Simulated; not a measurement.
**interstitial Ti in Si: molecular dynamics**

The plan is to see whether the interstitial stays in its void or moves on. The start is relaxed first. Runs: 180 steps of 3 fs under a Langevin thermostat at 900 K; 250 steps of 3 fs under a Nosé-Hoover thermostat at 1260 K. The host cell (diamond) has 16 atoms; the extra atom is the last.

Method: DFT PBE, plane waves, PAW, scalar-relativistic, no spin polarisation.

## Step 1: The system as given

The cell holds 17 atoms (Si16Ti): a = 7.679 Å, b = 7.679 Å, c = 7.679 Å, α = 60.00°, β = 60.00°, γ = 60.00°.

Coordinates:

```cif
data_structure
_symmetry_space_group_name_H-M 'P 1'
_symmetry_Int_Tables_number 1
_cell_length_a 7.6792
_cell_length_b 7.6792
_cell_length_c 7.6792
_cell_angle_alpha 60.000
_cell_angle_beta 60.000
_cell_angle_gamma 60.000
_cell_volume 320.21
loop_
_atom_site_label
_atom_site_type_symbol
_atom_site_fract_x
_atom_site_fract_y
_atom_site_fract_z
_atom_site_occupancy
Si1 Si 0.00000 0.00000 0.00000 1
Si2 Si 0.12500 0.12500 0.12500 1
Si3 Si 0.00000 0.00000 0.50000 1
Si4 Si 0.12500 0.12500 0.62500 1
Si5 Si 0.00000 0.50000 0.00000 1
Si6 Si 0.12500 0.62500 0.12500 1
Si7 Si 0.00000 0.50000 0.50000 1
Si8 Si 0.12500 0.62500 0.62500 1
Si9 Si 0.50000 0.00000 0.00000 1
Si10 Si 0.62500 0.12500 0.12500 1
Si11 Si 0.50000 0.00000 0.50000 1
Si12 Si 0.62500 0.12500 0.62500 1
Si13 Si 0.50000 0.50000 0.00000 1
Si14 Si 0.62500 0.62500 0.12500 1
Si15 Si 0.50000 0.50000 0.50000 1
Si16 Si 0.62500 0.62500 0.62500 1
Ti1 Ti 0.74898 0.75874 0.74030 1
```

## Step 2: Relaxing the start

input.yaml reads:

```yaml
accuracy: low
crystal:
  lattice:
    - [0.0, 5.43, 5.43]
    - [5.43, 0.0, 5.43]
    - [5.43, 5.43, 0.0]
  atoms:
    - { symbol: Si, position: [0.0, 0.0, 0.0] }
    - { symbol: Si, position: [0.125, 0.125, 0.125] }
    - { symbol: Si, position: [0.0, 0.0, 0.5] }
    - { symbol: Si, position: [0.125, 0.125, 0.625] }
    - { symbol: Si, position: [0.0, 0.5, 0.0] }
    - { symbol: Si, position: [0.125, 0.625, 0.125] }
    - { symbol: Si, position: [0.0, 0.5, 0.5] }
    - { symbol: Si, position: [0.125, 0.625, 0.625] }
    - { symbol: Si, position: [0.5, 0.0, 0.0] }
    - { symbol: Si, position: [0.625, 0.125, 0.125] }
    - { symbol: Si, position: [0.5, 0.0, 0.5] }
    - { symbol: Si, position: [0.625, 0.125, 0.625] }
    - { symbol: Si, position: [0.5, 0.5, 0.0] }
    - { symbol: Si, position: [0.625, 0.625, 0.125] }
    - { symbol: Si, position: [0.5, 0.5, 0.5] }
    - { symbol: Si, position: [0.625, 0.625, 0.625] }
    - { symbol: Ti, position: [0.7489795, 0.7587382, 0.7402973] }
basis:
  ecutwfc: 420.0
kpoints:
  mp_grid: { grid: [2, 2, 2] }
hamiltonian:
  xc: pbe
  pseudopotentials: { kind: paw, paw: { folder: soft_1 } }
scf:
  occupations: { method: fermi_dirac, width: 0.02 }
  lower_state_search: "off"
relax:
  f_tol: 0.08
  max_steps: 25
  adjacent_minimum: "off"
output:
  write_density: true
  write_potential: true
  elf: true
  volumetric_format: npy
```

On the command line:

```console
dft run input.yaml --threads 1 --pin off --max-ram 3072MiB --backend cpu --events-out ev --progress --plain --runs-dir out
```

What it wrote (excerpt; [...] marks lines left out):

```text
Warning: RAYON_NUM_THREADS=1 ignored (pool sized by the plan → 1); use --threads N
[...]
Pseudopotentials: kind: paw
Pseudopotential: Si, paw, valence charge 4, recommended cutoff 420 eV (normal), <dir>
Pseudopotential: Ti, paw, valence charge 12, recommended cutoff 420 eV (normal), <dir>
Functional definition: PBE
[...]
Crystal: 17 atoms, lattice volume = 320.206 Å³
Basis set: ecut = 420 eV, 6231 PW (Γ), exchange–correlation on 108×108×108 points (8 copies of the dense FFT grid, shifted against one another)
Bands: 55, of which v1, the nominal top of the filled ones, is band 38 counted from 1 (37 counted from 0)
Symmetry: 1 space group operations
Space group: P1 (ITA 1), of the structure as read, at distance tolerance 6.8e-5 Å
k-points: 8
[...]
relax step   1: F+E_penalty+E_count = -12669.80991929 eV  Δ(F+E_penalty+E_count) = +0.000e0 eV  max|allowed force component| = 1.344e0 eV/Å  Δτ_max = 0.0000 Å  (8 SCF iters, dr2 threshold 1.00e-4 eV, accepted)
[...]
relax step   2: F+E_penalty+E_count = -12670.19703787 eV  Δ(F+E_penalty+E_count) = -3.871e-1 eV  max|allowed force component| = 3.929e-1 eV/Å  Δτ_max = 0.0584 Å  (6 SCF iters, dr2 threshold 1.00e-4 eV, accepted)
[...]
relax step   3: F+E_penalty+E_count = -12670.22562924 eV  Δ(F+E_penalty+E_count) = -2.859e-2 eV  max|allowed force component| = 4.805e-2 eV/Å  Δτ_max = 0.0233 Å  (6 SCF iters, dr2 threshold 9.65e-6 eV, accepted)
[...]
SCF iter   2: F=-12670.225629 eV  HF=-12670.225629 eV  |F-HF|=3.57e-9  |Δ(HF+E_count)|=   3.96e-5  Δρ=1.51e-6  dr2=1.13e-8  ethr=4.62e-11  ⟨swp⟩=2.1  Hψ=657  notcnv=0  defer=58
[...]
```

## Step 3: The log goes on: start relaxed

Output, continued:

```text
SCF iter   3: F=-12670.225629 eV  HF=-12670.225629 eV  |F-HF|=1.01e-9  |Δ(HF+E_count)|=   5.13e-9  Δρ=5.71e-7  dr2=1.89e-9  ethr=1.49e-11  ⟨swp⟩=2.1  Hψ=558  notcnv=0  defer=58
iter 4 did not close the SCF: its close was put off for the readings that it lacked (scf_convergence_deferred on its scf_iter line)
SCF iter   4: F=-12670.225629 eV  HF=-12670.225629 eV  |F-HF|=4.73e-11  |Δ(HF+E_count)|=   1.33e-9  Δρ=1.29e-7  dr2=7.03e-11  ethr=2.48e-12  ⟨swp⟩=2.1  Hψ=650  notcnv=0  defer=58
iter 5 did not close the SCF: its close was put off for the readings that it lacked (scf_convergence_deferred on its scf_iter line)
SCF iter   5: F=-12670.225629 eV  HF=-12670.225629 eV  |F-HF|=1.82e-12  |Δ(HF+E_count)|=  6.73e-11  Δρ=3.02e-8  dr2=3.44e-12  ethr=1.00e-12  ⟨swp⟩=1.1  Hψ=383  notcnv=0  defer=58
SCF iter   6: F=-12670.225629 eV  HF=-12670.225629 eV  |F-HF|=0.00e0  |Δ(HF+E_count)|=  1.82e-12  Δρ=8.75e-9  dr2=2.34e-13  ethr=1.00e-12  ⟨swp⟩=4.9  Hψ=1732  notcnv=0
SCF 4 converged in 6 iterations: F = -12670.225629 eV  dr2 = 2.34e-13
relax step   4: F+E_penalty+E_count = -12670.22562925 eV  Δ(F+E_penalty+E_count) = -1.277e-8 eV  max|allowed force component| = 4.802e-2 eV/Å  Δτ_max = 0.0000 Å  (6 SCF iters, accepted)
NSCF: frozen V_eff on 8 k-points
the band table was solved once a step of the walk had ended and its energy, with any forces and stress, was formed, with the checks that follow a solve (2799 applications of the Hamiltonian). They found nothing against the state; the energy, forces and stress were not computed again (output.eigenvalues in the input reference)
SCF converged after 6 iterations
Free energy (F): -12670.225629 eV
Harris-Foulkes:  -12670.225629 eV  (|F-HF|=0.00e0)
Internal energy: -12670.199423 eV  (E = F + TS)
E sigma→0 (E₀):  -12670.212526 eV
Entropy (-TS):   -0.026206 eV (-1.542 meV/atom)
Fermi energy:    7.595954 eV
--- Per-component energies (eV) ---
  E_band       = -107.492973
  E_kinetic    = 946.302527
  E_local      = -2117.674947  (includes V_loc(G=0)·N_el)
  E_nonlocal   = 427.014467
  E_hartree    = 876.793753
  E_xc         = -1023.414726
  E_vxc        = -915.025603  (∫ρ·V_xc dr)
  E_paw        = -9229.298524  (= ΣΔE_a)
  E_vpaw       = -201.697444  (= ΣTr[D̂ρ^β])
  E_aug_tail   = 0.000519  (compensation charges beyond the density's cutoff)
  E_ewald      = -2549.922493
  E_smearing   = -0.026206  (= −TS)
  E_closure    = 0.000000  (closes the sum)
  Σ components = -12670.225629   (vs F -12670.225629, Δ=0.00e0)
--- Forces (eV/Å), atoms counted from 1 ---
  atom   1  Si     0.00105378     0.00398314    -0.00280541
  atom   2  Si     0.00248128     0.00687992     0.00473707
  atom   3  Si     0.00189382    -0.00087677    -0.02749673
  atom   4  Si    -0.00731246    -0.00480865     0.00441254
  atom   5  Si     0.00114054    -0.02957044     0.00155392
  atom   6  Si    -0.00615967     0.00546495    -0.00490754
  atom   7  Si     0.03147154    -0.00091269     0.00046256
  atom   8  Si    -0.04568331     0.04445429     0.04542708
  atom   9  Si    -0.02369467    -0.00177916     0.00188712
  atom  10  Si     0.00258557    -0.00524950    -0.00644781
  atom  11  Si     0.00156398     0.02793551     0.00069104
  atom  12  Si     0.04247451    -0.04802040     0.04626215
  atom  13  Si     0.00079621    -0.00175430     0.02883053
  atom  14  Si     0.04294025     0.04645918    -0.04588204
  atom  15  Si     0.00054425     0.00180857    -0.00108511
  atom  16  Si    -0.04541191    -0.04699512    -0.04375347
  atom  17  Ti    -0.00068364     0.00298143    -0.00188589
  max |Σ_I F_I| component: 5.24e-8 eV/Å
--- Band table (eV; the first three rows and the last of 8) ---
  k-point 0: bands = ["-49.1824", "-25.5704", "-25.5687", "-25.5675", "-5.0626", "-2.8523", "-2.6321", "-2.6317", "-2.6306", "-1.0832", "-0.9148", "-0.9136", "-0.9125", "-0.9118", "-0.9110", "-0.0958", "-0.0439", "-0.0426", "-0.0424", "3.9076", "3.9092", "3.9097", "4.1956", "4.1963", "4.1965", "4.9415", "4.9419", "5.1296", "5.1303", "5.1308", "5.8622", "5.8641", "5.8648", "6.5913", "6.5918", "6.5925", "7.1885", "7.1917", "7.1952", "7.4986", "7.5017", "7.8356", "8.4365", "8.4367", "8.4375", "8.4961", "8.8348", "8.8353", "8.8368", "9.1463", "9.1479", "10.2742", "10.2744", "10.2756", "10.2935"]
  k-point 1: bands = ["-49.1824", "-25.5704", "-25.5687", "-25.5675", "-4.3497", "-4.1498", "-2.5479", "-2.3276", "-2.3267", "-2.2635", "-2.2098", "-2.2089", "0.3485", "0.4192", "0.4199", "0.5528", "0.5545", "0.6169", "2.6998", "2.9213", "3.1589", "3.1592", "3.2654", "3.4503", "3.4958", "3.4961", "4.2763", "4.2769", "4.7216", "4.7232", "4.8091", "4.8877", "5.6120", "5.6137", "6.2165", "6.2168", "7.3064", "7.6242", "7.6277", "8.0431", "8.0434", "8.4017", "8.8088", "8.8897", "8.8924", "8.8993", "9.8115", "9.9370", "9.9387", "10.5439", "10.5452", "10.8248", "10.8296", "11.3715", "11.3728"]
  k-point 2: bands = ["-49.1824", "-25.5704", "-25.5687", "-25.5675", "-4.3499", "-4.1495", "-2.5478", "-2.3280", "-2.3274", "-2.2630", "-2.2094", "-2.2092", "0.3501", "0.4196", "0.4201", "0.5537", "0.5542", "0.6153", "2.6994", "2.9205", "3.1578", "3.1585", "3.2650", "3.4510", "3.4959", "3.4962", "4.2769", "4.2775", "4.7215", "4.7231", "4.8072", "4.8901", "5.6125", "5.6137", "6.2163", "6.2171", "7.3056", "7.6235", "7.6252", "8.0433", "8.0436", "8.4040", "8.8065", "8.8919", "8.8945", "8.8989", "9.8112", "9.9385", "9.9389", "10.5443", "10.5450", "10.8261", "10.8290", "11.3713", "11.3719"]
  k-point 7: bands = ["-49.1824", "-25.5704", "-25.5687", "-25.5675", "-4.3502", "-4.1493", "-2.5476", "-2.3277", "-2.3259", "-2.2633", "-2.2097", "-2.2094", "0.3479", "0.4179", "0.4197", "0.5527", "0.5536", "0.6164", "2.7012", "2.9230", "3.1600", "3.1609", "3.2662", "3.4505", "3.4962", "3.4970", "4.2741", "4.2762", "4.7224", "4.7229", "4.8076", "4.8878", "5.6121", "5.6135", "6.2161", "6.2168", "7.3074", "7.6230", "7.6283", "8.0419", "8.0427", "8.3998", "8.8081", "8.8897", "8.8911", "8.8991", "9.8134", "9.9359", "9.9377", "10.5440", "10.5458", "10.8242", "10.8282", "11.3731", "11.3740"]
--- Relaxed structure (4 steps of the walk, 4 accepted, 0 SCFs on fresh bases) ---
  F+E_penalty+E_count = -12670.22562925 eV   max|allowed force component| = 4.802e-2 eV/Å
  atoms:
    - { symbol: Si, position: [-0.00026628947394711177, 0.0009702562702945584, -0.000759886369851341] }
    - { symbol: Si, position: [0.12328910052449413, 0.12414466970542337, 0.12291822447021668] }
    - { symbol: Si, position: [0.0036938343257419, 0.0038020272432031806, 0.4959033228160892] }
    - { symbol: Si, position: [0.12344633989743888, 0.12409744290022369, 0.6288675783186854] }
    - { symbol: Si, position: [0.0035038432317577584, 0.4971399472814816, 0.0028811063249360447] }
    - { symbol: Si, position: [0.12323308012322204, 0.6305260583147314, 0.1227529384027159] }
    - { symbol: Si, position: [0.003536914866229396, 0.4971059775499811, 0.49572604507250584] }
    - { symbol: Si, position: [0.13691955917434123, 0.6214976368298124, 0.6204469493278856] }
    - { symbol: Si, position: [0.4962679410427977, 0.003977899136085289, 0.0032343159012786504] }
    - { symbol: Si, position: [0.6293382037088828, 0.12412775622620953, 0.1230102836647764] }
    - { symbol: Si, position: [0.4964553971836101, 0.003774879904083539, 0.49600918152410856] }
    - { symbol: Si, position: [0.6211060529848798, 0.13687758455904475, 0.6208855658656058] }
    - { symbol: Si, position: [0.49620638546394585, 0.4971262697598013, 0.00297291157204177] }
    - { symbol: Si, position: [0.6209157286403446, 0.6217765302984262, 0.13612162104504566] }
    - { symbol: Si, position: [0.5002488824575201, 0.5000720820245012, 0.49935136008853864] }
    - { symbol: Si, position: [0.6210111968468325, 0.6213963808027542, 0.6205834632963875] }
    - { symbol: Ti, position: [0.750073329001909, 0.7503248011939434, 0.7493923186790343] }
```

Wall time 36 s (1 thread of Arm Neoverse V1, shared host); peak memory 0.55 GiB.

Step by step:

| step | energy from step 1 (eV/cell) | largest force component (eV/Å) |
| --- | --- | --- |
| 1 | 0.0000 | 1.3440 |
| 2 | -0.3871 | 0.3929 |
| 3 | -0.4157 | 0.0480 |
| 4 | -0.4157 | 0.0480 |

Step 1 is the start. Step 4 solves the same geometry again.

The largest move, 0.08 Å, is shared by several atoms, Si16 among them.

## Step 4: Run 1

180 steps of 3 fs under a Langevin thermostat at 900 K, from the relaxed start.

input.yaml reads:

```yaml
accuracy: low
crystal:
  lattice:
    - [0.0, 5.43, 5.43]
    - [5.43, 0.0, 5.43]
    - [5.43, 5.43, 0.0]
  atoms:
    - { symbol: Si, position: [-0.00026629, 0.00097026, -0.00075989] }
    - { symbol: Si, position: [0.1232891, 0.12414467, 0.12291822] }
    - { symbol: Si, position: [0.00369383, 0.00380203, 0.49590332] }
    - { symbol: Si, position: [0.12344634, 0.12409744, 0.62886758] }
    - { symbol: Si, position: [0.00350384, 0.49713995, 0.00288111] }
    - { symbol: Si, position: [0.12323308, 0.63052606, 0.12275294] }
    - { symbol: Si, position: [0.00353691, 0.49710598, 0.49572605] }
    - { symbol: Si, position: [0.13691956, 0.62149764, 0.62044695] }
    - { symbol: Si, position: [0.49626794, 0.0039779, 0.00323432] }
    - { symbol: Si, position: [0.6293382, 0.12412776, 0.12301028] }
    - { symbol: Si, position: [0.4964554, 0.00377488, 0.49600918] }
    - { symbol: Si, position: [0.62110605, 0.13687758, 0.62088557] }
    - { symbol: Si, position: [0.49620639, 0.49712627, 0.00297291] }
    - { symbol: Si, position: [0.62091573, 0.62177653, 0.13612162] }
    - { symbol: Si, position: [0.50024888, 0.50007208, 0.49935136] }
    - { symbol: Si, position: [0.6210112, 0.62139638, 0.62058346] }
    - { symbol: Ti, position: [0.75007333, 0.7503248, 0.74939232] }
basis:
  ecutwfc: 420.0
kpoints:
  mp_grid: { grid: [2, 2, 2] }
hamiltonian:
  xc: pbe
  pseudopotentials: { kind: paw, paw: { folder: soft_1 } }
scf:
  occupations: { method: fermi_dirac, width: 0.02 }
  lower_state_search: "off"
md:
  timestep: 3.0
  n_steps: 180
  ensemble: nvt_langevin
  temperature: 900.0
  initial_velocities: maxwell_boltzmann
  seed: 441569
  friction: 0.02
```

On the command line:

```console
dft run input.yaml --threads 1 --pin off --max-ram 3072MiB --backend cpu --events-out ev --progress --plain --runs-dir out
```

What it wrote (excerpt; [...] marks lines left out):

```text
Warning: md: disabling space-group detection — thermal motion breaks the input geometry's symmetry, so no spatial operation reduces the k-mesh or symmetrises the density; time reversal is kept, so that k and −k are solved as one point where they differ and the mesh holds both, and exact [...]
Warning: RAYON_NUM_THREADS=1 ignored (pool sized by the plan → 1); use --threads N
[...]
Pseudopotentials: kind: paw
Pseudopotential: Si, paw, valence charge 4, recommended cutoff 420 eV (normal), <dir>
Pseudopotential: Ti, paw, valence charge 12, recommended cutoff 420 eV (normal), <dir>
Functional definition: PBE
[...]
md step     9: t =    27.00 fs  T =   531.5 K  F+E_penalty+E_count = -12668.87655603 eV  E_kin = 1.168007 eV  (6 SCF iters)
[...]
md step    18: t =    54.00 fs  T =   772.8 K  F+E_penalty+E_count = -12669.18923800 eV  E_kin = 1.698200 eV  (7 SCF iters)
[...]
md step    27: t =    81.00 fs  T =   750.7 K  F+E_penalty+E_count = -12668.71343380 eV  E_kin = 1.649623 eV  (6 SCF iters)
[...]
md step    34: t =   102.00 fs  T =   824.6 K  F+E_penalty+E_count = -12668.29132825 eV  E_kin = 1.811962 eV  (7 SCF iters)
md step    35: t =   105.00 fs  T =   729.2 K  F+E_penalty+E_count = -12668.35005208 eV  E_kin = 1.602447 eV  (7 SCF iters)
```

(Continued in part 2 of 3.)
